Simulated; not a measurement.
# C2H7GeNO: geometry optimisation, by script

Aim: a geometry optimisation, for C2H7GeNO, run from a script.

Computed with an electronic-structure code through its Python package. Level of theory: PBE/def2-SVP.

### 1 Starting point

Bond lengths: C1–Ge2 1.893 Å, Ge2–O3 1.760 Å, Ge2–C4 1.954 Å, Ge2–N5 1.934 Å, C4–N5 1.404 Å, C1–H6 1.072 Å, C1–H7 1.149 Å, C1–H8 1.133 Å, O3–H9 1.033 Å, C4–H10 1.040 Å, C4–H11 1.148 Å, N5–H12 1.029 Å. Angles (14 of 22 angles, heavy atoms first): C1–Ge2–O3 115.2°, C1–Ge2–C4 126.2°, C1–Ge2–N5 108.4°, O3–Ge2–C4 117.0°, O3–Ge2–N5 108.1°, C4–Ge2–N5 42.3°, Ge2–C4–N5 68.1°, Ge2–N5–C4 69.6°, Ge2–C1–H6 114.4°, Ge2–C1–H7 109.3°, Ge2–C1–H8 108.9°, Ge2–O3–H9 107.7°, Ge2–C4–H10 114.8°, Ge2–C4–H11 109.1°.

No structure file is read: the coordinates are typed or built in the script.

### 2 The code

opt_c2h7geno.py

```python
"""Relax the C2H7GeNO molecule."""

import dft as az
import numpy as np
import pandas as pd

geometry_ang = [
    ("C", (-1.5484, -0.3714, 0.6403)),
    ("Ge", (0.2909, -0.5225, 0.2192)),
    ("O", (1.349, -0.837, 1.5902)),
    ("C", (1.1427, 0.0323, -1.449)),
    ("N", (0.8634, 1.1263, -0.6143)),
    ("H", (-1.9319, -1.1712, 1.2419)),
    ("H", (-1.7316, 0.618, 1.1952)),
    ("H", (-2.1386, -0.2805, -0.3231)),
    ("H", (1.2529, -0.0477, 2.2495)),
    ("H", (2.1464, -0.225, -1.5327)),
    ("H", (0.3711, -0.0126, -2.2982)),
    ("H", (0.0111, 1.6361, -0.8851)),
]
mol = az.Crystal.molecule()
for symbol, xyz in geometry_ang:
    mol = mol.atom(symbol, xyz)

setup = (
    mol.calculation()
    .basis(gaussian="def2-SVP")
    .functional("PBE")
)
symbols = [site.symbol for site in mol.cartesian_sites]
start = np.array([site.position_ang for site in mol.cartesian_sites], dtype=float)
def progress(event):
    if event["event"] == "relax_step":
        row = event["data"]
        print(f"step {row['step']:3d}  E = {row['lagrangian_ev']:.6f} eV  max force {row['allowed_force_max_ev_ang']:.4f} eV/A")


summary = setup.relax(force_tolerance=0.005).session().plan().execute(on_event=progress).report
end = np.array(summary["positions_ang"])

print("reference energy %16.6f eV" % summary["reference_energy_ev"])
print("total energy     %16.6f eV" % summary["free_energy_ev"])
print("occupied (up, down):", summary["n_occupied"], " virtual:", summary["n_virtual"], " frozen:", summary["n_frozen"])

print("bond        before    after (A)")
for i, j in [(0, 1), (0, 5), (0, 6), (0, 7), (1, 2), (1, 3), (1, 4), (2, 8), (3, 4), (3, 9), (3, 10), (4, 11)]:
    d0, d1 = (np.linalg.norm(xyz[i] - xyz[j]) for xyz in (start, end))
    print(f"{symbols[i]}{i}-{symbols[j]}{j}".ljust(10), f"{d0:8.4f} {d1:8.4f}")

charges = summary["charge_distribution"]
table = pd.DataFrame({"atom": symbols, "mulliken": charges["mulliken_charges_e"], "lowdin": charges["lowdin_charges_e"]})
print(table.round(3).to_string())
print("dipole (e A):", np.round(charges["dipole_moment_e_ang"], 4) + 0.0)
```

### 3 The run

The run is started by

```console
$ python opt_c2h7geno.py
```

The program printed:

```text
step   1  E = -62215.155526 eV  max force 4.2314 eV/A
step   2  E = -62215.638111 eV  max force 1.3293 eV/A
step   3  E = -62215.731543 eV  max force 0.3016 eV/A
step   4  E = -62215.735556 eV  max force 0.6155 eV/A
step   5  E = -62215.770099 eV  max force 0.2578 eV/A
step   6  E = -62215.788472 eV  max force 0.1952 eV/A
step   7  E = -62215.744505 eV  max force 1.7534 eV/A
step   8  E = -62215.802907 eV  max force 0.2964 eV/A
step   9  E = -62215.813652 eV  max force 0.2723 eV/A
step  10  E = -62215.822084 eV  max force 0.5319 eV/A
step  11  E = -62215.776531 eV  max force 1.2074 eV/A
step  12  E = -62215.829387 eV  max force 0.2015 eV/A
step  13  E = -62215.815828 eV  max force 0.3605 eV/A
step  14  E = -62215.835490 eV  max force 0.0813 eV/A
step  15  E = -62215.835361 eV  max force 0.0832 eV/A
step  16  E = -62215.836334 eV  max force 0.0167 eV/A
step  17  E = -62215.836422 eV  max force 0.0064 eV/A
step  18  E = -62215.836436 eV  max force 0.0031 eV/A
reference energy    -62215.836473 eV
total energy        -62215.836473 eV
occupied (up, down): [33, 33]  virtual: [90, 90]  frozen: 0
bond        before    after (A)
C0-Ge1       1.8929   1.9465
C0-H5        1.0718   1.1068
C0-H6        1.1491   1.1067
C0-H7        1.1335   1.1063
Ge1-O2       1.7601   1.7983
Ge1-C3       1.9535   1.9364
Ge1-N4       1.9342   1.8701
O2-H8        1.0329   0.9767
C3-N4        1.4041   1.5065
C3-H9        1.0395   1.1080
C3-H10       1.1483   1.1104
N4-H11       1.0294   1.0280
   atom  mulliken  lowdin
0     C    -0.229  -0.047
1    Ge     0.426  -0.098
2     O    -0.378   0.081
3     C    -0.069  -0.043
4     N    -0.384   0.010
5     H     0.080   0.033
6     H     0.080   0.031
7     H     0.068   0.030
8     H     0.186  -0.001
9     H     0.057  -0.005
10    H     0.043   0.001
11    H     0.120   0.009
dipole (e A): [-0.3274  0.0375 -0.205 ]
```

Wall time 76 s (1 thread of Intel Xeon Platinum 8375C at 2.90GHz (Ice Lake), shared host); peak memory 0.28 GiB.

Lines on the test bed's own set-up are left out of the output.

### 4 What the engine kept of the run

The report of the run holds:

```
             item         value
SCF cycles in all           163
         orbitals           123
total energy (eV)  -62215.83647
```

### 5 The relaxation, step by step

The steps of the relaxation:

| step | energy from step 1 (eV) | largest force component (eV/Å) |
| --- | --- | --- |
| 1 | 0.0000 | 4.2314 |
| 2 | -0.4826 | 1.3293 |
| 3 | -0.5760 | 0.3016 |
| 4 | -0.5800 | 0.6155 |
| 5 | -0.6146 | 0.2578 |
| 6 | -0.6329 | 0.1952 |
| 7 | -0.5890 | 1.7534 |
| 8 | -0.6474 | 0.2964 |
| 9 | -0.6581 | 0.2723 |
| 10 | -0.6666 | 0.5319 |
| 11 | -0.6210 | 1.2074 |
| 12 | -0.6739 | 0.2015 |
| 13 | -0.6603 | 0.3605 |
| 14 | -0.6800 | 0.0813 |
| 15 | -0.6798 | 0.0832 |
| 16 | -0.6808 | 0.0167 |
| 17 | -0.6809 | 0.0064 |
| 18 | -0.6809 | 0.0031 |

Step 1 is the start. Steps 7, 11, 13, 15 were tried and not accepted.

Before: Bond lengths: C1–Ge2 1.893 Å, Ge2–O3 1.760 Å, Ge2–C4 1.954 Å, Ge2–N5 1.934 Å, C4–N5 1.404 Å, C1–H6 1.072 Å, C1–H7 1.149 Å, C1–H8 1.133 Å, O3–H9 1.033 Å, C4–H10 1.040 Å, C4–H11 1.148 Å, N5–H12 1.029 Å. Angles (14 of 22 angles, heavy atoms first): C1–Ge2–O3 115.2°, C1–Ge2–C4 126.2°, C1–Ge2–N5 108.4°, O3–Ge2–C4 117.0°, O3–Ge2–N5 108.1°, C4–Ge2–N5 42.3°, Ge2–C4–N5 68.1°, Ge2–N5–C4 69.6°, Ge2–C1–H6 114.4°, Ge2–C1–H7 109.3°, Ge2–C1–H8 108.9°, Ge2–O3–H9 107.7°, Ge2–C4–H10 114.8°, Ge2–C4–H11 109.1°.

After: Bond lengths: C1–Ge2 1.947 Å, Ge2–O3 1.798 Å, Ge2–C4 1.936 Å, Ge2–N5 1.870 Å, C4–N5 1.507 Å, C1–H6 1.107 Å, C1–H7 1.107 Å, C1–H8 1.106 Å, O3–H9 0.977 Å, C4–H10 1.108 Å, C4–H11 1.110 Å, N5–H12 1.028 Å. Angles (14 of 22 angles, heavy atoms first): C1–Ge2–O3 108.2°, C1–Ge2–C4 126.0°, C1–Ge2–N5 124.7°, O3–Ge2–C4 124.3°, O3–Ge2–N5 112.4°, C4–Ge2–N5 46.6°, Ge2–C4–N5 64.4°, Ge2–N5–C4 69.0°, Ge2–C1–H6 109.6°, Ge2–C1–H7 109.6°, Ge2–C1–H8 109.8°, Ge2–O3–H9 108.3°, Ge2–C4–H10 122.7°, Ge2–C4–H11 117.2°.

### 6 What came out

| quantity | value |
| --- | --- |
| total energy | -62215.8365 eV |
| dipole moment | 1.86 D |
| moves of the relaxation | 13 |
| energy gained | 0.681 eV |
| last largest force component | 0.0031 eV/Å |

**Reading.** After 13 moves the largest shift is 0.754 Å, of atom 9 (H). Caveats:
- The end point is the stationary point reached from this start; no frequency run checks that it is a minimum, and the basis set is modest.
- The Löwdin charges here are taken after orthogonalising the functions within each atom; they differ from plain Löwdin charges, and their signs can be unphysical.
